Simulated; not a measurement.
**GeO (SMILES [O]=[Ge]): RPA@PBE0/cc-pVTZ**

What is the electronic atomisation energy of GeO at RPA@PBE0/cc-pVTZ? 

The calculation is run with an electronic-structure code.

34 further runs of the same task are left out: 34 set aside as unsound or not needed.

**1. Starting point**

GeO: 2 atoms, total charge 0, spin state singlet. As SMILES, `[O]=[Ge]`. The shape is that of a PBE0-D4/def2-TZVP optimisation.

Bond lengths: O1–Ge2 1.623 Å.

**2. The energy at RPA@PBE0/cc-pVTZ**

File input.yaml:

```yaml
crystal:
  periodic: [false, false, false]
  atoms:
    - symbol: O
      position_ang: [-0.000000, -0.000000, -0.023040]
    - symbol: Ge
      position_ang: [0.000000, 0.000000, 1.599530]
basis:
  gaussian:
    orbitals: cc-pVTZ
hamiltonian:
  xc: pbe0
magnetization:
  spin_polarized: false
correlation:
  method: rpa
  frozen_orbitals: {Ge: 9, O: 1}
accuracy: high
```

Command:

```sh
$ dft run input.yaml --threads 1 --pin off --max-ram 3480MiB --events-out events.jsonl --progress --plain --runs-dir runs
```

Output:

```text
Warning: RAYON_NUM_THREADS=1 ignored (pool sized by the plan → 1); use --threads N
Functional definition: PBE0
  name "PBE0"
  parameter a = 0.25
  parameter kappa = 0.804
  parameter beta = 0.06672455060314922
  exchange = (1 - a)*pbe_x(kappa = kappa, mu = beta*pi^2/3) + a*exact_x
  correlation = pbe_c(beta = beta)
981 factors; integrals over basis functions are off by at most 4.4e-9 eV
mean field evaluation 1: about -58548.0488 eV, gradient 7.0e1 eV
mean field evaluation 2: about -58548.0819 eV, gradient 7.0e1 eV
mean field evaluation 4: about -58556.4085 eV, gradient 1.9e1 eV
mean field evaluation 8: about -58557.5666 eV, gradient 7.9e-1 eV
mean field evaluation 16: about -58557.5768 eV, gradient 1.8e-4 eV
mean field evaluation 32: about -58541.7838 eV, gradient 1.6e1 eV
mean field -58557.57676014 eV, -2151.9512541842 hartree, gradient 9.2e-9 eV, S^2 0.000000; 0 other end points of the search recorded, 0 dependent functions left out
10 core orbitals not correlated: weight in the atoms' cores, before any rotation towards them, 1.000 or more for the frozen orbitals, at most 0.000 for the correlated occupied ones
reference -58511.75968700 eV, -2150.2675078020 hartree; 10, 10 occupied and 53, 53 virtual orbitals, 981 factors
Total energy: -58527.19270623 eV, -2150.8346607979 hartree
```

It took 4.5 s on 1 thread of Arm Neoverse V2, shared host; peak memory 0.18 GiB.

**3. The Ge atom at the same level**

File in.yaml:

```yaml
crystal:
  periodic: [false, false, false]
  atoms:
    - symbol: Ge
      position_ang: [0.000000, 0.000000, 0.000000]
basis:
  gaussian: {orbitals: cc-pVTZ}
magnetization: {spin_polarized: true, initial_magnetization: 2}
hamiltonian: {xc: {name: PBE0}}
correlation: {method: rpa, frozen_orbitals: {Ge: 9}}
accuracy: high
```

Run the same way, it converges to -2075.55094 Eh (log not shown).

**4. The O atom**

File job.yaml:

```yaml
crystal:
  periodic: [false, false, false]
  atoms:
    - {symbol: O, position_ang: [0.000000, 0.000000, 0.000000]}
basis:
  gaussian:
    orbitals: cc-pVTZ
magnetization:
  spin_polarized: true
  initial_magnetization: 2
hamiltonian:
  xc: {name: PBE0}
correlation:
  method: rpa
  frozen_orbitals: {O: 1}
accuracy: high
```

Command:

```sh
$ dft run job.yaml --threads 1 --pin off --max-ram 3480MiB --events-out events.jsonl --progress --plain --runs-dir runs
```

Output:

```text
Warning: RAYON_NUM_THREADS=1 ignored (pool sized by the plan → 1); use --threads N
[... 7 set-up lines as earlier in the session ...]
299 factors; integrals over basis functions are off by at most 2.4e-9 eV
mean field evaluation 1: about -2041.0927 eV, gradient 7.5e0 eV
mean field evaluation 2: about -2041.0929 eV, gradient 7.5e0 eV
mean field evaluation 4: about -2041.2384 eV, gradient 1.1e0 eV
mean field evaluation 8: about -2041.2422 eV, gradient 1.2e-3 eV
mean field evaluation 16: about -2041.2422 eV, gradient 7.2e-9 eV
mean field -2041.24223938 eV, -75.0142686934 hartree, gradient 7.2e-9 eV, S^2 2.003065; 0 other end points of the search recorded, 0 dependent functions left out
1 core orbitals not correlated: weight in the atoms' cores, before any rotation towards them, 1.000 or more for the frozen orbitals, at most 0.000 for the correlated occupied ones
reference -2035.65493578 eV, -74.8089390733 hartree; 4, 2 occupied and 25, 27 virtual orbitals, 299 factors
Total energy: -2042.20971105 eV, -75.0498226217 hartree
```

It took 0.44 s on 1 thread of Arm Neoverse V2, shared host.

**5. What came out**

At RPA@PBE0/cc-pVTZ, 10 core orbitals frozen:

| quantity | value |
| --- | --- |
| molecule: total energy | -2150.83466 Eh |
| molecule: RPA correlation energy (valence) | -567.2 mEh |
| Ge atom: total energy | -2075.55094 Eh |
| Ge atom: RPA correlation energy (valence) | -198.3 mEh |
| Ge atom: ⟨S²⟩ of the reference determinant | 2.003 |
| O atom: total energy | -75.04982 Eh |
| O atom: RPA correlation energy (valence) | -240.9 mEh |
| O atom: ⟨S²⟩ of the reference determinant | 2.003 |
| electronic atomisation energy | 6.365 eV |

**Reading.** Taking the molecule apart into free atoms costs 6.36 eV (614 kJ/mol), before zero-point energy and without spin-orbit coupling.
